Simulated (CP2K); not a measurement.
# revPBE-D3(BJ)/TZV2P-MOLOPT-PBE-GTH (core potential) run of SiN2H5OF (SMILES N[Si](N)(O)F)

Aim: the energy change on altering one bond length of SiN2H5OF at revPBE-D3(BJ)/TZV2P-MOLOPT-PBE-GTH (core potential), from 2 runs. 

Program for the calculation: CP2K 2026.2.

**1. The structure to begin with**

The species is SiN2H5OF (10 atoms), meant as a singlet with charge 0. SMILES: `N[Si](N)(O)F`. Geometry: relaxed at PBE0-D4/def2-TZVP. This is one conformer, not always the lowest.

Bond lengths: N1–Si2 1.685 Å, Si2–N3 1.695 Å, Si2–O4 1.637 Å, Si2–F5 1.605 Å, N1–H6 1.004 Å, N1–H7 1.005 Å, N3–H8 1.005 Å, N3–H9 1.005 Å, O4–H10 0.958 Å. Some angles: N1–Si2–N3 109.0°, N1–Si2–O4 103.8°, N1–Si2–F5 116.8°, N3–Si2–O4 119.6°, N3–Si2–F5 102.6°, O4–Si2–F5 105.7°, Si2–N1–H6 122.0°, Si2–N1–H7 121.9°, Si2–N3–H8 121.3°, Si2–N3–H9 121.7°.

**2. A single-point energy at revPBE-D3(BJ)/TZV2P-MOLOPT-PBE-GTH (core potential)**

File gas.inp:

```
&FORCE_EVAL
   METHOD QS
   &DFT
      BASIS_SET_FILE_NAME BASIS_MOLOPT_UZH
      POTENTIAL_FILE_NAME POTENTIAL_UZH
      CHARGE 0
      MULTIPLICITY 1
      &QS
         METHOD GPW
         EPS_DEFAULT 1.0E-10
      &END
      &MGRID
         CUTOFF 400
         REL_CUTOFF 50
         NGRIDS 4
      &END
      &POISSON
         PERIODIC NONE
         POISSON_SOLVER MULTIPOLE
      &END
      &SCF
         SCF_GUESS ATOMIC
         EPS_SCF 1.0E-06
         MAX_SCF 30
         &OT ON
            MINIMIZER CG
            PRECONDITIONER FULL_SINGLE_INVERSE
         &END
         &OUTER_SCF
            EPS_SCF 1.0E-06
            MAX_SCF 8
         &END
      &END
      &XC
         &XC_FUNCTIONAL
            &PBE
               PARAMETRIZATION REVPBE
            &END
         &END
         &VDW_POTENTIAL
            POTENTIAL_TYPE PAIR_POTENTIAL
            &PAIR_POTENTIAL
               TYPE DFTD3(BJ)
               PARAMETER_FILE_NAME dftd3.dat
               REFERENCE_FUNCTIONAL revPBE
               R_CUTOFF 15
            &END
         &END
      &END
      &PRINT
         &MOMENTS
            PERIODIC F
            REFERENCE COM
            MAX_MOMENT 1
         &END
         &MO_CUBES
            NLUMO 1
            NHOMO -1
            WRITE_CUBE F
         &END
         &HIRSHFELD OFF
         &END
      &END
   &END
   &SUBSYS
      &CELL
         ABC [angstrom] 10.4 11.3 10.5
         PERIODIC NONE
      &END
      &COORD
         SCALED T
         N    0.42441827   0.62150000   0.48116667
         Si   0.47049519   0.48063274   0.45511905
         N    0.41740865   0.39490708   0.57665238
         O    0.62507212   0.49116372   0.42780476
         F    0.41113942   0.41596903   0.33242381
         H    0.33667788   0.64165044   0.51470000
         H    0.46887981   0.69022566   0.43932857
         H    0.39312981   0.30977434   0.56268095
         H    0.44142788   0.41184513   0.66757619
         H    0.66332212   0.42943805   0.37810952
      &END
      &KIND N
         BASIS_SET TZV2P-MOLOPT-PBE-GTH-q5
         POTENTIAL GTH-PBE-q5
      &END
      &KIND Si
         BASIS_SET TZV2P-MOLOPT-PBE-GTH-q4
         POTENTIAL GTH-PBE-q4
      &END
      &KIND O
         BASIS_SET TZV2P-MOLOPT-PBE-GTH-q6
         POTENTIAL GTH-PBE-q6
      &END
      &KIND F
         BASIS_SET TZV2P-MOLOPT-PBE-GTH-q7
         POTENTIAL GTH-PBE-q7
      &END
      &KIND H
         BASIS_SET TZV2P-MOLOPT-PBE-GTH-q1
         POTENTIAL GTH-PBE-q1
      &END
   &END
&END
&GLOBAL
   PROJECT gas
   RUN_TYPE ENERGY
   PRINT_LEVEL MEDIUM
&END
```

Started as:

```
$ OMP_NUM_THREADS=1 cp2k.psmp -i gas.inp > gas.out 2>&1
```

The log of the run:

```text
CP2K| version string:                                       CP2K version 2026.2
[...]
 GLOBAL| Method name                                                        CP2K
[...]
 GLOBAL| Run type                                                         ENERGY
[...]
 DFT| Spin restricted Kohn-Sham (RKS) calculation                            RKS
 DFT| Multiplicity                                                             1
[...]
 DFT| Charge                                                                   0
[...]
 FUNCTIONAL| PBE:
[...]
 QS| Method:                                                                 GPW
[...]
 QS| Density cutoff [a.u.]:                                                200.0
[...]
 QS| Relative density cutoff [a.u.]:                                        25.0
[...]
                             - Atoms:                                         10
[...]
                             - Spherical basis functions:                    215
[...]
 Number of electrons:                                                         32
[...]
     1 OT CG       0.80E-01    3.1     0.09683766       -64.0926963163 -6.41E+01
[...]
     5 OT CG       0.13E+00    2.7     0.00000099       -67.3520649023 -9.71E-10
  *** SCF run converged in     5 steps ***
[...]
  Overlap energy of the core charge distribution:               0.00000055009538
  Self energy of the core charge distribution:               -172.87988243797901
  Core Hamiltonian energy:                                     49.97930785045939
  Hartree energy:                                              72.13613560443935
  Exchange-correlation energy:                                -16.57037017068769
  Dispersion energy:                                           -0.01725629863141
  Total energy:                                               -67.35206490230398
[...]
                     Mulliken Population Analysis
 #  Atom  Element  Kind  Atomic population                           Net charge
       1     N        1          5.243245                             -0.243245
       2     Si       2          3.119130                              0.880870
       3     N        1          5.267783                             -0.267783
       4     O        3          6.364908                             -0.364908
       5     F        4          7.375455                             -0.375455
       6     H        5          0.939811                              0.060189
       7     H        5          0.935224                              0.064776
       8     H        5          0.935892                              0.064108
       9     H        5          0.943646                              0.056354
      10     H        5          0.874907                              0.125093
 # Total charge                             32.000000                  0.000000
[...]
  Dipole moment [Debye]
    X= -0.2861975E-01 Y= -0.2186337E+00 Z=  0.1080360E+01  Total=      1.1026322
[...]
 HOMO - LUMO gap [eV] :    5.841460
 ENERGY| Total FORCE_EVAL ( QS ) energy [hartree]            -67.352064902303979
[...]
```

Wall time 2.9 min (1 thread of Intel Xeon Platinum 8259CL at 2.50GHz (Skylake/Cascade Lake), shared host); peak memory 0.94 GiB.

**3. The distorted shape at the same level**

File molecule.inp:

```
&GLOBAL
  PROJECT molecule
  RUN_TYPE ENERGY
  PRINT_LEVEL MEDIUM
&END GLOBAL

&FORCE_EVAL
  METHOD Quickstep
  &DFT
    BASIS_SET_FILE_NAME BASIS_MOLOPT_UZH
    POTENTIAL_FILE_NAME POTENTIAL_UZH
    # Quickstep
    &QS
      METHOD GPW
      EPS_DEFAULT 1.0E-10
    &END QS
    &MGRID
      CUTOFF 400
      REL_CUTOFF 50
      NGRIDS 4
    &END MGRID
    # no periodic images
    &POISSON
      PERIODIC NONE
      POISSON_SOLVER MULTIPOLE
    &END POISSON
    # SCF settings
    &SCF
      SCF_GUESS ATOMIC
      EPS_SCF 1.0E-06
      MAX_SCF 100
      ADDED_MOS 10
      &DIAGONALIZATION
        ALGORITHM STANDARD
      &END DIAGONALIZATION
      &MIXING
        METHOD BROYDEN_MIXING
        ALPHA 0.3
        NBUFFER 8
      &END MIXING
    &END SCF
    &XC
      &XC_FUNCTIONAL
        &PBE
          PARAMETRIZATION REVPBE
        &END PBE
      &END XC_FUNCTIONAL
      &VDW_POTENTIAL
        POTENTIAL_TYPE PAIR_POTENTIAL
        &PAIR_POTENTIAL
          TYPE DFTD3(BJ)
          PARAMETER_FILE_NAME dftd3.dat
          REFERENCE_FUNCTIONAL revPBE
          R_CUTOFF 15
        &END PAIR_POTENTIAL
      &END VDW_POTENTIAL
    &END XC
    &PRINT
      &MOMENTS
        PERIODIC F
        REFERENCE COM
        MAX_MOMENT 1
      &END MOMENTS
      &MO ON
        ENERGIES T
        OCCUPATION_NUMBERS T
        NDIGITS 6
        &EACH
          QS_SCF 0
        &END EACH
        ADD_LAST NUMERIC
      &END MO
      &HIRSHFELD OFF
      &END HIRSHFELD
    &END PRINT
  &END DFT
  &SUBSYS
    # vacuum box
    &CELL
      ABC 10.9 11.3 10.7
      PERIODIC NONE
    &END CELL
    &COORD
      N     -0.893180     2.332434     0.601386
      Si    -0.413980     0.740634     0.327886
      N     -0.966080    -0.228066     1.603986
      O      1.193620     0.859634     0.041086
      F     -1.031280     0.009934    -0.960414
      H     -1.805680     2.560134     0.953486
      H     -0.430780     3.109034     0.162086
      H     -1.218580    -1.190066     1.457286
      H     -0.716280    -0.036666     2.558686
      H      2.068800    -0.674900    -1.106900
    &END COORD
    &TOPOLOGY
      &CENTER_COORDINATES
      &END CENTER_COORDINATES
    &END TOPOLOGY
    &KIND N
      BASIS_SET TZV2P-MOLOPT-PBE-GTH-q5
      POTENTIAL GTH-PBE-q5
    &END KIND
    &KIND Si
      BASIS_SET TZV2P-MOLOPT-PBE-GTH-q4
      POTENTIAL GTH-PBE-q4
    &END KIND
    &KIND O
      BASIS_SET TZV2P-MOLOPT-PBE-GTH-q6
      POTENTIAL GTH-PBE-q6
    &END KIND
    &KIND F
      BASIS_SET TZV2P-MOLOPT-PBE-GTH-q7
      POTENTIAL GTH-PBE-q7
    &END KIND
    &KIND H
      BASIS_SET TZV2P-MOLOPT-PBE-GTH-q1
      POTENTIAL GTH-PBE-q1
    &END KIND
  &END SUBSYS
&END FORCE_EVAL
```

Started as:

```
$ OMP_NUM_THREADS=1 cp2k.psmp -i molecule.inp > molecule.out 2>&1
```

The log of the run (excerpt; [...] marks lines left out):

```text
CP2K| version string:                                       CP2K version 2026.2
[...]
 GLOBAL| Method name                                                        CP2K
[...]
 GLOBAL| Run type                                                         ENERGY
[...]
 DFT| Spin restricted Kohn-Sham (RKS) calculation                            RKS
 DFT| Multiplicity                                                             1
[...]
 DFT| Charge                                                                   0
[...]
 FUNCTIONAL| PBE:
[...]
 QS| Method:                                                                 GPW
[...]
 QS| Density cutoff [a.u.]:                                                200.0
[...]
 QS| Relative density cutoff [a.u.]:                                        25.0
[...]
                             - Atoms:                                         10
[...]
                             - Spherical basis functions:                    215
[...]
 Number of electrons:                                                         32
[...]
     1 NoMix/Diag. 0.30E+00    4.3     1.11292291       -66.7590785165 -6.68E+01
[...]
    28 Broy./Diag. 0.30E+00    4.7     0.00000092       -67.1700815669 -4.01E-07
  *** SCF run converged in    28 steps ***
[...]
  Overlap energy of the core charge distribution:               0.00000051530349
  Self energy of the core charge distribution:               -172.87988243797901
  Core Hamiltonian energy:                                     49.52769491654484
  Hartree energy:                                              72.55324558082896
  Exchange-correlation energy:                                -16.35359358583990
  Dispersion energy:                                           -0.01754655577730
  Total energy:                                               -67.17008156691891
[...]
                     Mulliken Population Analysis
 #  Atom  Element  Kind  Atomic population                           Net charge
       1     N        1          5.211909                             -0.211909
       2     Si       2          3.123184                              0.876816
       3     N        1          5.254353                             -0.254353
[...]
  Dipole moment [Debye]
    X= -0.7133157E+00 Y= -0.6065488E-01 Z=  0.1235569E+01  Total=      1.4279811
 ENERGY| Total FORCE_EVAL ( QS ) energy [hartree]            -67.170081566918910
[...]
```

It took 2.5 min on 1 thread of Intel Xeon Platinum 8259CL at 2.50GHz (Skylake/Cascade Lake), shared host; peak memory 1.8 GiB.

**4. Results**

At revPBE-D3(BJ)/TZV2P-MOLOPT-PBE-GTH (core potential):

```
                                                          quantity          value
                                         first shape: total energy   -67.35206 Eh
                                        first shape: dipole moment         1.10 D
                                          first shape: HOMO energy       -6.15 eV
                                          first shape: LUMO energy       -0.31 eV
                                        first shape: HOMO–LUMO gap        5.84 eV
                                    first shape: dispersion energy  -45.31 kJ/mol
                                     distorted shape: total energy   -67.17008 Eh
                                    distorted shape: dipole moment         1.43 D
                                      distorted shape: HOMO energy       -6.08 eV
                                      distorted shape: LUMO energy       -5.68 eV
                                    distorted shape: HOMO–LUMO gap        0.40 eV
                                distorted shape: dispersion energy  -46.07 kJ/mol
energy change with the O4–H10 bond stretched from 0.958 to 2.107 Å       4.952 eV
```

**Reading.** One bond (distorted shape) is far stretched, which a spin-restricted single reference describes badly; a broken-symmetry solution may lie lower. With the O4–H10 bond stretched from 0.958 to 2.107 Å the energy rises by 4.95 eV (478 kJ/mol). The first shape isn't relaxed at this level, so the change isn't measured from a minimum. A restricted reference can't describe the breaking bond well at this length.
